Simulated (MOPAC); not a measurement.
# CH6BFOSi (SMILES CB(F)O[SiH3]) at PM6-D3H4

What is the adiabatic ionisation energy of CH6BFOSi at PM6-D3H4? 

The calculation is run with MOPAC 23.2.5.

3 further runs of the same task are left out: 2 that didn't finish, 1 set aside as unsound or not needed.

### Step 1. The system as given

CH6BFOSi: 11 atoms, total charge 0, spin state singlet. SMILES: `CB(F)O[SiH3]`. All atoms were displaced at random from a relaxed shape. The run starts from this shape.

Bond lengths: C1–B2 1.546 Å, B2–F3 1.351 Å, B2–O4 1.357 Å, O4–Si5 1.655 Å, C1–H6 1.106 Å, C1–H7 1.096 Å, C1–H8 1.094 Å, Si5–H9 1.501 Å, Si5–H10 1.485 Å, Si5–H11 1.473 Å. Some angles: C1–B2–F3 120.4°, C1–B2–O4 123.4°, F3–B2–O4 116.1°, B2–O4–Si5 132.1°, B2–C1–H6 109.6°, B2–C1–H7 110.9°, B2–C1–H8 113.3°, O4–Si5–H9 109.7°, O4–Si5–H10 106.3°, O4–Si5–H11 111.0°.

### Step 2. A geometry optimisation at PM6-D3H4

ch6bfosi.mop

```
PM6-D3H4 CYCLES=300 DISP PRECISE GNORM=0.01 GRADIENTS THREADS=1 AUX(PRECISION=6)

CB(F)O[SiH3]
C     -1.614678    -0.251028     1.261379
B     -0.221915     0.031001     0.652491
F      0.817409     0.366119     1.447504
O      0.044443    -0.053831    -0.675704
Si     1.438303     0.151802    -1.543616
H     -1.979844     0.650418     1.787811
H     -1.560627    -1.055046     2.003611
H     -2.370163    -0.507093     0.512862
H      1.935013     1.557909    -1.377176
H      1.083282    -0.094434    -2.964579
H      2.474983    -0.799473    -1.108617
```

Launch:

```
$ mopac ch6bfosi.mop
```

ch6bfosi.out:

```text
MOPAC v23.2.5
PM6-D3H4 CALCULATION RESULTS

 *  PM6-D3H4   - CORRECT DISPERSION AND HYDROGEN BOND TERMS USING THE D3H4 METHOD
 *  PRECISE    - TIGHTER CRITERIA TO BE USED
 *  THREADS=1  - MULTI-THREADING NOT USED
 *  CYCLES=    - DO A MAXIMUM OF 300 STEPS
 *  GNORM      - EXIT WHEN GRADIENT NORM DROPS BELOW 0.010
 *  AUX        - OUTPUT AUXILIARY INFORMATION
 *  GRADIENTS  - ALL GRADIENTS TO BE PRINTED
 *  DISP       - PRINT DISPERSION AND HYDROGEN BOND ENERGIES
PM6-D3H4 CYCLES=300 DISP PRECISE GNORM=0.01 GRADIENTS THREADS=1 AUX(PRECISION=6)

 CB(F)O[SiH3]
   ATOM   CHEMICAL          X               Y               Z
  NUMBER   SYMBOL      (ANGSTROMS)     (ANGSTROMS)     (ANGSTROMS)

     1       C         -1.61467800  *  -0.25102800  *   1.26137900  *
     2       B         -0.22191500  *   0.03100100  *   0.65249100  *
     3       F          0.81740900  *   0.36611900  *   1.44750400  *
     4       O          0.04444300  *  -0.05383100  *  -0.67570400  *
     5      Si          1.43830300  *   0.15180200  *  -1.54361600  *
     6       H         -1.97984400  *   0.65041800  *   1.78781100  *
     7       H         -1.56062700  *  -1.05504600  *   2.00361100  *
     8       H         -2.37016300  *  -0.50709300  *   0.51286200  *
     9       H          1.93501300  *   1.55790900  *  -1.37717600  *
    10       H          1.08328200  *  -0.09443400  *  -2.96457900  *
    11       H          2.47498300  *  -0.79947300  *  -1.10861700  *

          CARTESIAN COORDINATES

    NO.       ATOM           X           Y           Z

     1         C         -1.6147     -0.2510      1.2614
     2         B         -0.2219      0.0310      0.6525
     3         F          0.8174      0.3661      1.4475
     4         O          0.0444     -0.0538     -0.6757
     5        Si          1.4383      0.1518     -1.5436
     6         H         -1.9798      0.6504      1.7878
     7         H         -1.5606     -1.0550      2.0036
     8         H         -2.3702     -0.5071      0.5129
     9         H          1.9350      1.5579     -1.3772
    10         H          1.0833     -0.0944     -2.9646
    11         H          2.4750     -0.7995     -1.1086

           Empirical Formula: C H6 O B F Si  =    11 atoms

      MOLECULAR POINT GROUP   :   Cs

      RHF CALCULATION, NO. OF DOUBLY OCCUPIED LEVELS = 15

          Geometry optimization using EF

          DIAGONAL MATRIX USED AS START HESSIAN

 CYCLE:     1 TIME:   0.016 TIME LEFT:  2.00D  GRAD.:    66.969 HEAT: -188.7711
 CYCLE:     2 TIME:   0.008 TIME LEFT:  2.00D  GRAD.:    61.192 HEAT: -190.7644
 CYCLE:     3 TIME:   0.016 TIME LEFT:  2.00D  GRAD.:    36.237 HEAT: -192.1749
 CYCLE:     4 TIME:   0.008 TIME LEFT:  2.00D  GRAD.:    23.272 HEAT: -192.6707
 CYCLE:     5 TIME:   0.008 TIME LEFT:  2.00D  GRAD.:    19.334 HEAT: -193.0127
 CYCLE:     6 TIME:   0.008 TIME LEFT:  2.00D  GRAD.:    18.294 HEAT: -193.3598
 CYCLE:     7 TIME:   0.000 TIME LEFT:  2.00D  GRAD.:    30.946 HEAT: -193.6397
 CYCLE:     8 TIME:   0.008 TIME LEFT:  2.00D  GRAD.:    15.573 HEAT: -194.3366
 CYCLE:     9 TIME:   0.008 TIME LEFT:  2.00D  GRAD.:    15.042 HEAT: -194.8252
 CYCLE:    10 TIME:   0.000 TIME LEFT:  2.00D  GRAD.:    15.924 HEAT: -194.9932
 CYCLE:    11 TIME:   0.008 TIME LEFT:  2.00D  GRAD.:     9.586 HEAT: -195.1666
 CYCLE:    12 TIME:   0.008 TIME LEFT:  2.00D  GRAD.:    11.310 HEAT: -195.3840
 CYCLE:    13 TIME:   0.008 TIME LEFT:  2.00D  GRAD.:    15.725 HEAT: -195.7113
 CYCLE:    14 TIME:   0.000 TIME LEFT:  2.00D  GRAD.:    17.607 HEAT: -196.2714
 CYCLE:    15 TIME:   0.008 TIME LEFT:  2.00D  GRAD.:    17.053 HEAT: -196.8548
 CYCLE:    16 TIME:   0.008 TIME LEFT:  2.00D  GRAD.:    15.132 HEAT: -197.3147
 CYCLE:    17 TIME:   0.008 TIME LEFT:  2.00D  GRAD.:     9.002 HEAT: -197.5321
 CYCLE:    18 TIME:   0.000 TIME LEFT:  2.00D  GRAD.:     7.660 HEAT: -197.6184
 CYCLE:    19 TIME:   0.008 TIME LEFT:  2.00D  GRAD.:     6.370 HEAT: -197.7194
 CYCLE:    20 TIME:   0.008 TIME LEFT:  2.00D  GRAD.:     6.219 HEAT: -197.8414
 CYCLE:    21 TIME:   0.000 TIME LEFT:  2.00D  GRAD.:     5.003 HEAT: -197.9246
 CYCLE:    22 TIME:   0.008 TIME LEFT:  2.00D  GRAD.:     4.954 HEAT: -198.0084
 CYCLE:    23 TIME:   0.008 TIME LEFT:  2.00D  GRAD.:     5.288 HEAT: -198.1082
 CYCLE:    24 TIME:   0.008 TIME LEFT:  2.00D  GRAD.:     4.191 HEAT: -198.1816
 CYCLE:    25 TIME:   0.000 TIME LEFT:  2.00D  GRAD.:     2.209 HEAT: -198.2085
 CYCLE:    26 TIME:   0.008 TIME LEFT:  2.00D  GRAD.:     1.272 HEAT: -198.2163
 CYCLE:    27 TIME:   0.008 TIME LEFT:  2.00D  GRAD.:     0.991 HEAT: -198.2195
 CYCLE:    28 TIME:   0.008 TIME LEFT:  2.00D  GRAD.:     0.642 HEAT: -198.2211
 CYCLE:    29 TIME:   0.000 TIME LEFT:  2.00D  GRAD.:     0.449 HEAT: -198.2217
 CYCLE:    30 TIME:   0.008 TIME LEFT:  2.00D  GRAD.:     0.335 HEAT: -198.2220
 CYCLE:    31 TIME:   0.008 TIME LEFT:  2.00D  GRAD.:     0.324 HEAT: -198.2223
 CYCLE:    32 TIME:   0.008 TIME LEFT:  2.00D  GRAD.:     0.356 HEAT: -198.2227
 CYCLE:    33 TIME:   0.000 TIME LEFT:  2.00D  GRAD.:     0.314 HEAT: -198.2229
 CYCLE:    34 TIME:   0.008 TIME LEFT:  2.00D  GRAD.:     0.187 HEAT: -198.2231
 CYCLE:    35 TIME:   0.008 TIME LEFT:  2.00D  GRAD.:     0.126 HEAT: -198.2232
 CYCLE:    36 TIME:   0.008 TIME LEFT:  2.00D  GRAD.:     0.089 HEAT: -198.2232
 CYCLE:    37 TIME:   0.000 TIME LEFT:  2.00D  GRAD.:     0.082 HEAT: -198.2232
 CYCLE:    38 TIME:   0.008 TIME LEFT:  2.00D  GRAD.:     0.178 HEAT: -198.2232
 CYCLE:    39 TIME:   0.008 TIME LEFT:  2.00D  GRAD.:     0.106 HEAT: -198.2233
 CYCLE:    40 TIME:   0.008 TIME LEFT:  2.00D  GRAD.:     0.063 HEAT: -198.2233
 CYCLE:    41 TIME:   0.008 TIME LEFT:  2.00D  GRAD.:     0.063 HEAT: -198.2233
 CYCLE:    42 TIME:   0.000 TIME LEFT:  2.00D  GRAD.:     0.092 HEAT: -198.2233
 CYCLE:    43 TIME:   0.008 TIME LEFT:  2.00D  GRAD.:     0.057 HEAT: -198.2233
 CYCLE:    44 TIME:   0.008 TIME LEFT:  2.00D  GRAD.:     0.036 HEAT: -198.2233
 CYCLE:    45 TIME:   0.008 TIME LEFT:  2.00D  GRAD.:     0.027 HEAT: -198.2233
 CYCLE:    46 TIME:   0.000 TIME LEFT:  2.00D  GRAD.:     0.020 HEAT: -198.2233
 CYCLE:    47 TIME:   0.008 TIME LEFT:  2.00D  GRAD.:     0.015 HEAT: -198.2233
 CYCLE:    48 TIME:   0.008 TIME LEFT:  2.00D  GRAD.:     0.011 HEAT: -198.2233
 CYCLE:    49 TIME:   0.008 TIME LEFT:  2.00D  GRAD.:     0.010 HEAT: -198.2233
 CYCLE:    50 TIME:   0.000 TIME LEFT:  2.00D  GRAD.:     0.010 HEAT: -198.2233
 CYCLE:    51 TIME:   0.008 TIME LEFT:  2.00D  GRAD.:     0.019 HEAT: -198.2233
 CYCLE:    52 TIME:   0.000 TIME LEFT:  2.00D  GRAD.:     0.020 HEAT: -198.2233
 CYCLE:    53 TIME:   0.008 TIME LEFT:  2.00D  GRAD.:     0.041 HEAT: -198.2233
 CYCLE:    54 TIME:   0.008 TIME LEFT:  2.00D  GRAD.:     0.140 HEAT: -198.2233
 CYCLE:    55 TIME:   0.008 TIME LEFT:  2.00D  GRAD.:     0.032 HEAT: -198.2234
 CYCLE:    56 TIME:   0.000 TIME LEFT:  2.00D  GRAD.:     0.014 HEAT: -198.2233
 CYCLE:    57 TIME:   0.008 TIME LEFT:  2.00D  GRAD.:     0.018 HEAT: -198.2234
 CYCLE:    58 TIME:   0.008 TIME LEFT:  2.00D  GRAD.:     0.137 HEAT: -198.2233
 CYCLE:    59 TIME:   0.008 TIME LEFT:  2.00D  GRAD.:     0.087 HEAT: -198.2234
 CYCLE:    60 TIME:   0.008 TIME LEFT:  2.00D  GRAD.:     1.343 HEAT: -198.2173
 CYCLE:    61 TIME:   0.008 TIME LEFT:  2.00D  GRAD.:     0.051 HEAT: -198.2234
 CYCLE:    62 TIME:   0.008 TIME LEFT:  2.00D  GRAD.:     0.040 HEAT: -198.2234
 CYCLE:    63 TIME:   0.008 TIME LEFT:  2.00D  GRAD.:     0.040 HEAT: -198.2234
 CYCLE:    64 TIME:   0.000 TIME LEFT:  2.00D  GRAD.:     0.051 HEAT: -198.2234
 CYCLE:    65 TIME:   0.008 TIME LEFT:  2.00D  GRAD.:     0.025 HEAT: -198.2234
 CYCLE:    66 TIME:   0.008 TIME LEFT:  2.00D  GRAD.:     0.078 HEAT: -198.2234
 CYCLE:    67 TIME:   0.000 TIME LEFT:  2.00D  GRAD.:     0.094 HEAT: -198.2234
 CYCLE:    68 TIME:   0.008 TIME LEFT:  2.00D  GRAD.:     0.249 HEAT: -198.2230
 CYCLE:    69 TIME:   0.008 TIME LEFT:  2.00D  GRAD.:     0.118 HEAT: -198.2234
 CYCLE:    70 TIME:   0.000 TIME LEFT:  2.00D  GRAD.:     0.074 HEAT: -198.2235
 CYCLE:    71 TIME:   0.008 TIME LEFT:  2.00D  GRAD.:     0.461 HEAT: -198.2232
 CYCLE:    72 TIME:   0.008 TIME LEFT:  2.00D  GRAD.:     0.028 HEAT: -198.2235
 CYCLE:    73 TIME:   0.008 TIME LEFT:  2.00D  GRAD.:     0.071 HEAT: -198.2235
 CYCLE:    74 TIME:   0.008 TIME LEFT:  2.00D  GRAD.:     0.058 HEAT: -198.2235
 CYCLE:    75 TIME:   0.000 TIME LEFT:  2.00D  GRAD.:     0.442 HEAT: -198.2234
 CYCLE:    76 TIME:   0.008 TIME LEFT:  2.00D  GRAD.:     0.117 HEAT: -198.2236
 CYCLE:    77 TIME:   0.008 TIME LEFT:  2.00D  GRAD.:     1.561 HEAT: -198.2204
 CYCLE:    78 TIME:   0.008 TIME LEFT:  2.00D  GRAD.:     2.140 HEAT: -198.2200
 CYCLE:    79 TIME:   0.008 TIME LEFT:  2.00D  GRAD.:     1.646 HEAT: -198.2211
 CYCLE:    80 TIME:   0.008 TIME LEFT:  2.00D  GRAD.:     0.547 HEAT: -198.2223
 CYCLE:    81 TIME:   0.008 TIME LEFT:  2.00D  GRAD.:     1.330 HEAT: -198.2206
 CYCLE:    82 TIME:   0.008 TIME LEFT:  2.00D  GRAD.:     0.262 HEAT: -198.2225
 CYCLE:    83 TIME:   0.000 TIME LEFT:  2.00D  GRAD.:     0.391 HEAT: -198.2226
 CYCLE:    84 TIME:   0.008 TIME LEFT:  2.00D  GRAD.:     0.221 HEAT: -198.2231
 CYCLE:    85 TIME:   0.016 TIME LEFT:  2.00D  GRAD.:     3.381 HEAT: -198.2154
 CYCLE:    86 TIME:   0.000 TIME LEFT:  2.00D  GRAD.:     0.066 HEAT: -198.2233
 CYCLE:    87 TIME:   0.008 TIME LEFT:  2.00D  GRAD.:     0.062 HEAT: -198.2233

 HEAT OF FORMATION IS ESSENTIALLY STATIONARY

 -------------------------------------------------------------------------------
 PM6-D3H4 CYCLES=300 DISP PRECISE GNORM=0.01 GRADIENTS THREADS=1 AUX(PRECISION=6)

 CB(F)O[SiH3]

     GEOMETRY OPTIMISED USING EIGENVECTOR FOLLOWING (EF).
     SCF FIELD WAS ACHIEVED

                              PM6-D3H4 CALCULATION

          FINAL HEAT OF FORMATION =       -198.22330 KCAL/MOL =    -829.36628 KJ/MOL

          TOTAL ENERGY            =     -25358.79110 KCAL/MOL = ELECTRONIC ENERGY + CORE-CORE REPULSION
          ENERGY OF ATOMS         =      25156.43633 KCAL/MOL
                              SUM =       -202.35477 KCAL/MOL
          DISPERSION ENERGY       =         -0.87403 KCAL/MOL
          H - H CORRECTION ENERGY =          5.00550 KCAL/MOL
                              SUM =       -198.22330 KCAL/MOL = FINAL HEAT OF FORMATION

          TOTAL ENERGY            =      -1099.66126 EV
          ELECTRONIC ENERGY       =      -3080.61844 EV
          CORE-CORE REPULSION     =       1980.95718 EV
          COSMO AREA              =        137.96 SQUARE ANGSTROMS
          COSMO VOLUME            =        126.84 CUBIC ANGSTROMS

          GRADIENT NORM           =          0.06248          =       0.01884 PER ATOM
          IONIZATION POTENTIAL    =         11.046171 EV
          HOMO LUMO ENERGIES (EV) =        -11.046  0.010
          NO. OF FILLED LEVELS    =         15
          MOLECULAR WEIGHT        =         91.9517         POINT GROUP:  Cs

          MOLECULAR DIMENSIONS (Angstroms)

            Atom       Atom       Distance
            H    11    H     6     5.78193
            H    10    F     3     3.99497
            H     7    H     9     3.81366

          SCF CALCULATIONS        =         94

          WALL-CLOCK TIME         =      0.563 SECONDS
          COMPUTATION TIME        =      0.451 SECONDS

       FINAL  POINT  AND  DERIVATIVES

   PARAMETER     ATOM    TYPE            VALUE        GRADIENT
      1          1  C    CARTESIAN X    -1.656633      0.015954  KCAL/ANGSTROM
      2          1  C    CARTESIAN Y    -0.272203      0.010009  KCAL/ANGSTROM
      3          1  C    CARTESIAN Z     1.046331     -0.002209  KCAL/ANGSTROM
      4          2  B    CARTESIAN X    -0.138968      0.003284  KCAL/ANGSTROM
      5          2  B    CARTESIAN Y     0.069306      0.016684  KCAL/ANGSTROM
      6          2  B    CARTESIAN Z     0.863597      0.006840  KCAL/ANGSTROM
      7          3  F    CARTESIAN X     0.690041     -0.001583  KCAL/ANGSTROM
      8          3  F    CARTESIAN Y     0.383012     -0.013029  KCAL/ANGSTROM
      9          3  F    CARTESIAN Z     1.859301      0.001196  KCAL/ANGSTROM
     10          4  O    CARTESIAN X     0.514412      0.007338  KCAL/ANGSTROM
     11          4  O    CARTESIAN Y     0.083539     -0.013512  KCAL/ANGSTROM
     12          4  O    CARTESIAN Z    -0.332544     -0.007478  KCAL/ANGSTROM
     13          5 Si    CARTESIAN X     1.336148      0.008771  KCAL/ANGSTROM
     14          5 Si    CARTESIAN Y     0.110292      0.001824  KCAL/ANGSTROM
     15          5 Si    CARTESIAN Z    -1.752108      0.001989  KCAL/ANGSTROM
     16          6  H    CARTESIAN X    -2.149484     -0.024988  KCAL/ANGSTROM
     17          6  H    CARTESIAN Y     0.584585      0.009231  KCAL/ANGSTROM
     18          6  H    CARTESIAN Z     1.548545      0.007285  KCAL/ANGSTROM
     19          7  H    CARTESIAN X    -1.730816      0.027323  KCAL/ANGSTROM
     20          7  H    CARTESIAN Y    -1.174895     -0.010680  KCAL/ANGSTROM
     21          7  H    CARTESIAN Z     1.686192     -0.000777  KCAL/ANGSTROM
     22          8  H    CARTESIAN X    -2.117624     -0.023071  KCAL/ANGSTROM
     23          8  H    CARTESIAN Y    -0.459629     -0.000864  KCAL/ANGSTROM
     24          8  H    CARTESIAN Z     0.057997     -0.015544  KCAL/ANGSTROM
     25          9  H    CARTESIAN X     1.821536      0.000788  KCAL/ANGSTROM
     26          9  H    CARTESIAN Y     1.475063     -0.003050  KCAL/ANGSTROM
     27          9  H    CARTESIAN Z    -1.972980     -0.003668  KCAL/ANGSTROM
     28         10  H    CARTESIAN X     0.405386     -0.002327  KCAL/ANGSTROM
     29         10  H    CARTESIAN Y    -0.285891     -0.000573  KCAL/ANGSTROM
     30         10  H    CARTESIAN Z    -2.812436      0.007990  KCAL/ANGSTROM
     31         11  H    CARTESIAN X     2.446606     -0.011489  KCAL/ANGSTROM
     32         11  H    CARTESIAN Y    -0.840828      0.003961  KCAL/ANGSTROM
     33         11  H    CARTESIAN Z    -1.656906      0.004375  KCAL/ANGSTROM

   ATOM   CHEMICAL          X               Y               Z
  NUMBER   SYMBOL      (ANGSTROMS)     (ANGSTROMS)     (ANGSTROMS)

     1       C         -1.65663251  *  -0.27220287  *   1.04633081  *
     2       B         -0.13896819  *   0.06930592  *   0.86359743  *
     3       F          0.69004082  *   0.38301164  *   1.85930147  *
     4       O          0.51441182  *   0.08353858  *  -0.33254448  *
     5      Si          1.33614802  *   0.11029153  *  -1.75210774  *
     6       H         -2.14948389  *   0.58458486  *   1.54854482  *
     7       H         -1.73081648  *  -1.17489546  *   1.68619159  *
     8       H         -2.11762418  *  -0.45962925  *   0.05799676  *
     9       H          1.82153565  *   1.47506263  *  -1.97298047  *
    10       H          0.40538608  *  -0.28589050  *  -2.81243644  *
    11       H          2.44660632  *  -0.84082794  *  -1.65690615  *

                             CARTESIAN COORDINATES

   1    C       -1.656632505    -0.272202867     1.046330811
   2    B       -0.138968195     0.069305923     0.863597429
   3    F        0.690040816     0.383011643     1.859301473
   4    O        0.514411817     0.083538582    -0.332544479
   5   Si        1.336148021     0.110291527    -1.752107736
   6    H       -2.149483890     0.584584860     1.548544822
   7    H       -1.730816482    -1.174895463     1.686191592
   8    H       -2.117624175    -0.459629251     0.057996758
   9    H        1.821535655     1.475062631    -1.972980469
  10    H        0.405386080    -0.285890504    -2.812436441
  11    H        2.446606318    -0.840827939    -1.656906147

           Empirical Formula: C H6 O B F Si  =    11 atoms

      MOLECULAR POINT GROUP   :   Cs

                  EIGENVALUES
 -40.54019 -29.60226 -24.80103 -21.03942 -17.31136 -16.17879 -16.17364 -15.83242
 -14.50456 -14.07169 -13.80824 -13.66905 -12.03571 -11.18387 -11.04617   0.01048
   0.88201   0.98795   0.98979   1.47132   2.04087   2.46802   2.99588   4.39215
   4.78055   4.82926   4.87604   5.20794   5.55159   5.70345   6.59565

              NET ATOMIC CHARGES AND DIPOLE CONTRIBUTIONS

  ATOM NO.   TYPE          CHARGE      No. of ELECS.   s-Pop       p-Pop       d-Pop
    1          C          -0.614741        4.6147     1.10120     3.51354
    2          B           0.653310        2.3467     0.91444     1.43225
    3          F          -0.291580        7.2916     1.94955     5.34203
    4          O          -0.533065        6.5331     1.59051     4.94255
    5         Si           0.307560        3.6924     1.16258     1.66913     0.86073
    6          H           0.177534        0.8225     0.82247
    7          H           0.177737        0.8223     0.82226
    8          H           0.173825        0.8262     0.82618
    9          H          -0.016157        1.0162     1.01616
   10          H          -0.018396        1.0184     1.01840
   11          H          -0.016026        1.0160     1.01603
 DIPOLE           X         Y         Z       TOTAL
 POINT-CHG.    -1.298    -0.479    -1.383     1.956
 HYBRID        -0.238     0.037     0.814     0.849
 SUM           -1.537    -0.442    -0.569     1.697

          ATOMIC ORBITAL ELECTRON POPULATIONS

     Atom    s        px        py        pz      x^2-y^2     xz        z^2       yz        xy
    1  C   1.10120   1.15639   1.17482   1.18233
    2  B   0.91444   0.62843   0.27464   0.52919
    3  F   1.94955   1.76722   1.89099   1.68383
    4  O   1.59051   1.70195   1.73986   1.50074
    5 Si   1.16258   0.58904   0.68541   0.39468   0.10179   0.21024   0.21744   0.10640   0.22486
    6  H   0.82247
    7  H   0.82226
    8  H   0.82618
    9  H   1.01616
   10  H   1.01840
   11  H   1.01603

 *                    *
 * JOB ENDED NORMALLY *
 *                    *

 TOTAL JOB TIME:             0.57 SECONDS

 == MOPAC DONE ==
```

It took 0.58 s on 1 thread of Arm Neoverse N1, shared host.

Step by step:

```tsv
step	energy from the first frame kept (eV)	largest force (eV/Å)
0	0.0000	2.1097
4	-0.1839	0.4162
8	-0.2625	0.3235
12	-0.3010	0.4054
16	-0.3799	0.1938
20	-0.3969	0.0817
24	-0.4092	0.0459
28	-0.4098	0.0102
32	-0.4099	0.0061
36	-0.4099	0.0022
40	-0.4099	0.0015
44	-0.4099	0.0006
48	-0.4099	0.0002
52	-0.4099	0.0009
56	-0.4099	0.0003
60	-0.4099	0.0011
64	-0.4099	0.0008
68	-0.4099	0.0030
72	-0.4099	0.0018
76	-0.4098	0.0399
80	-0.4098	0.0344
84	-0.4095	0.0844
86	-0.4099	0.0013
```

After the run. Bond lengths: C1–B2 1.566 Å, B2–F3 1.333 Å, B2–O4 1.363 Å, O4–Si5 1.640 Å, C1–H6 1.109 Å, C1–H7 1.109 Å, C1–H8 1.107 Å, Si5–H9 1.465 Å, Si5–H10 1.465 Å, Si5–H11 1.465 Å. Some angles: C1–B2–F3 124.5°, C1–B2–O4 124.7°, F3–B2–O4 110.8°, B2–O4–Si5 178.5°, B2–C1–H6 108.4°, B2–C1–H7 108.0°, B2–C1–H8 109.7°, O4–Si5–H9 108.2°, O4–Si5–H10 107.7°, O4–Si5–H11 108.2°.

(Part 1 of 2 ends here.)
